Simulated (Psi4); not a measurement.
**Si2NH6Cl (SMILES N[SiH]([SiH3])Cl) at B3LYP/6-31G(d) (Cartesian functions)**

Aim: the vertical singlet–triplet gap of Si2NH6Cl at B3LYP/6-31G* (Cartesian functions), from 2 runs. 

The calculation is run with Psi4 1.11.

3 further runs of the same task are left out: 1 that didn't finish, 2 set aside as unsound or not needed.

### 1 The structure to begin with

Si2NH6Cl: 10 atoms, total charge 0, spin state singlet. SMILES: `N[SiH]([SiH3])Cl`. Geometry: relaxed at PBE0-D4/def2-TZVP. This is one conformer, not always the lowest.

Bond lengths: N1–Si2 1.706 Å, Si2–Si3 2.336 Å, Si2–Cl4 2.083 Å, N1–H5 1.008 Å, N1–H6 1.008 Å, Si2–H7 1.482 Å, Si3–H8 1.486 Å, Si3–H9 1.489 Å, Si3–H10 1.488 Å. Some angles: N1–Si2–Si3 109.4°, N1–Si2–Cl4 114.5°, Si3–Si2–Cl4 106.1°, N1–Si2–H7 107.1°, Si3–Si2–H7 114.7°, Cl4–Si2–H7 105.1°, Si2–N1–H5 120.5°, Si2–N1–H6 120.3°, Si2–Si3–H8 110.2°, Si2–Si3–H9 108.8°.

### 2 The energy at B3LYP/6-31G(d) (Cartesian functions)

File clh6nsi2.xyz:

```xyz
10
ClH6NSi2
N     -0.500400     1.640400    -0.476600
Si    -0.088700     0.024400    -0.834700
Si     0.678000    -1.030800     1.103600
Cl    -1.669600    -1.135800    -1.538400
H     -1.066800     1.857300     0.327900
H     -0.657600     2.302300    -1.220500
H      0.889100     0.060000    -1.948200
H      0.872200    -2.482600     0.855100
H     -0.336100    -0.853800     2.179500
H      1.962900    -0.432600     1.555400
```

File run.py:

```python
import psi4

psi4.set_memory(1600000000)
psi4.set_num_threads(1)
psi4.core.set_output_file('output.dat', False)

with open('clh6nsi2.xyz') as f:
    atoms = ''.join(f.readlines()[2:])
mol = psi4.geometry('0 1\n' + atoms + 'symmetry c1\nno_reorient\nno_com')

psi4.set_options(dict(puream=False, e_convergence=1e-09, d_convergence=1e-08, scf_type='pk', dft_radial_points=99, dft_spherical_points=590))

e_tot, wfn = psi4.energy("b3lyp/6-31G*", molecule=mol, return_wfn=True)
psi4.oeprop(wfn, "LOWDIN_CHARGES", "DIPOLE", "WIBERG_LOWDIN_INDICES")
print('E =', round(e_tot, 9))
```

Run with:

```sh
$ python run.py
```

output.dat:

```text
[...]
  Running in c1 symmetry.
[...]
  Nuclear repulsion =  274.285791659090762
[...]
  Multiplicity = 1
[...]
  Nalpha       = 29
  Nbeta        = 29
[...]
    Number of basis functions: 84
[...]
   @RKS iter   1: -1097.35441002208700   -1.87579e-01   9.01189e-03 DIIS/ADIIS
[...]
   @RKS iter  12: -1097.61673156150437   -2.72848e-12   2.14482e-09 DIIS
[...]
    Orbital Energies [Eh]
    ---------------------
    Doubly Occupied:
       1A   -101.521837     2A    -66.171192     3A    -66.124427
       4A    -14.334648     5A     -9.441324     6A     -7.202156
       7A     -7.196734     8A     -7.196522     9A     -5.317071
      10A     -5.279916    11A     -3.677456    12A     -3.675148
      13A     -3.674326    14A     -3.638002    15A     -3.637886
      16A     -3.637772    17A     -0.869727    18A     -0.811285
      19A     -0.567938    20A     -0.520394    21A     -0.506365
      22A     -0.420758    23A     -0.384294    24A     -0.356880
      25A     -0.354358    26A     -0.342325    27A     -0.315846
      28A     -0.285497    29A     -0.275373
[...]
  @RKS Final Energy: -1097.61673156150437
   => Energetics <=
    Nuclear Repulsion Energy =            274.2857916590907621
    One-Electron Energy =               -2062.7790947421017336
    Two-Electron Energy =                 754.8176083577790223
    DFT Exchange-Correlation Energy =     -63.9410368362724881
    Empirical Dispersion Energy =           0.0000000000000000
    VV10 Nonlocal Energy =                  0.0000000000000000
    Total Energy =                      -1097.6167315615045936
[...]
 Multipole Moments:
 ------------------------------------------------------------------------------------
     Multipole            Electronic (a.u.)      Nuclear  (a.u.)        Total (a.u.)
 ------------------------------------------------------------------------------------
 L = 1.  Multiply by 2.5417464519 to convert [e a0] to [Debye]
 Dipole X            :         41.6766440          -41.5212514            0.1553926
 Dipole Y            :         41.4166288          -40.5625933            0.8540355
 Dipole Z            :         45.5812461          -45.3065618            0.2746843
 Magnitude           :                                                    0.9104806
[...]
```

The script printed:

```text
E = -1097.616731562
```

Run time: 20 s. Hardware: 1 thread of Intel Xeon Platinum 8375C at 2.90GHz (Ice Lake), shared host; peak memory 0.85 GiB.

### 3 The triplet: energy and forces at UB3LYP/6-31G(d) (Cartesian functions)

File calc.dat:

```
memory 1600 MB

molecule mol {
  0 3
  N     -0.500400     1.640400    -0.476600
  Si    -0.088700     0.024400    -0.834700
  Si     0.678000    -1.030800     1.103600
  Cl    -1.669600    -1.135800    -1.538400
  H     -1.066800     1.857300     0.327900
  H     -0.657600     2.302300    -1.220500
  H      0.889100     0.060000    -1.948200
  H      0.872200    -2.482600     0.855100
  H     -0.336100    -0.853800     2.179500
  H      1.962900    -0.432600     1.555400
  units angstrom
  symmetry c1
  no_reorient
  no_com
}

set basis 6-31G*
set reference uks
set puream false
set e_convergence 1e-09
set d_convergence 1e-08
set scf_type pk
set dft_radial_points 99
set dft_spherical_points 590
set maxiter 100

e_tot, wfn = gradient("b3lyp", return_wfn=True)
```

Run with:

```sh
$ psi4 -n 1 calc.dat calc.out
```

calc.out:

```text
[...]
  Running in c1 symmetry.
[...]
  Nuclear repulsion =  274.285791659090762
[...]
  Multiplicity = 3
[...]
  Nalpha       = 30
  Nbeta        = 28
[...]
    Number of basis functions: 84
[...]
   @UKS iter   1: -1097.05101903008949    1.15812e-01   9.67563e-03 ADIIS/DIIS
[...]
   @UKS iter  23: -1097.39042770167771   -1.43245e-11   9.56252e-09 DIIS
[...]
   @S^2 Observed:                2.006178785E+00
[...]
  @UKS Final Energy: -1097.39042770167771
   => Energetics <=
    Nuclear Repulsion Energy =            274.2857916590907621
    One-Electron Energy =               -2061.4171024420447793
    Two-Electron Energy =                 753.6150906630025474
    DFT Exchange-Correlation Energy =     -63.8742075817262673
    Empirical Dispersion Energy =           0.0000000000000000
    VV10 Nonlocal Energy =                  0.0000000000000000
    Total Energy =                      -1097.3904277016777087
[...]
 Multipole Moments:
 ------------------------------------------------------------------------------------
     Multipole            Electronic (a.u.)      Nuclear  (a.u.)        Total (a.u.)
 ------------------------------------------------------------------------------------
 L = 1.  Multiply by 2.5417464519 to convert [e a0] to [Debye]
 Dipole X            :         41.4196723          -41.5212514           -0.1015791
 Dipole Y            :         41.4665051          -40.5625933            0.9039117
 Dipole Z            :         45.4855928          -45.3065618            0.1790310
 Magnitude           :                                                    0.9270528
[...]
  -Total Gradient:
     Atom            X                  Y                   Z
    ------   -----------------  -----------------  -----------------
       1        0.010138654462    -0.013458129436    -0.006523591362
       2       -0.020284869459     0.028536516641     0.009550744507
       3       -0.004320686536    -0.003899071634    -0.000957790685
       4        0.005633920154     0.008852677033    -0.002014994512
       5        0.008856370868     0.001220008982    -0.013100208964
       6       -0.012299311748    -0.023199236109     0.017599026847
       7        0.003937794381    -0.007357020376     0.005403937724
       8        0.005125390731     0.007286764610    -0.001697221153
       9        0.001973236359     0.007351043550    -0.010828125969
      10        0.001243626555    -0.005331921684     0.002564550789
[...]
```

Run time: 65 s. Hardware: 1 thread of Intel Xeon Platinum 8375C at 2.90GHz (Ice Lake), shared host; peak memory 0.85 GiB.

### 4 Results

At B3LYP/6-31G* (Cartesian functions):

| quantity | value |
| --- | --- |
| singlet: total energy | -1097.61673 Eh |
| singlet: dipole moment | 2.31 D |
| singlet: HOMO energy | -7.49 eV |
| singlet: LUMO energy | 0.02 eV |
| singlet: HOMO–LUMO gap | 7.51 eV |
| triplet: total energy | -1097.39043 Eh |
| triplet: dipole moment | 2.36 D |
| triplet: HOMO energy (highest over α and β) | -1.67 eV |
| triplet: ⟨S²⟩ | 2.006 |
| triplet: largest force on an atom | 1.866 eV/Å |
| vertical energy of the triplet above the singlet | 6.158 eV |

What this shows: At this shape the triplet lies 6.16 eV (142 kcal/mol) above the singlet.
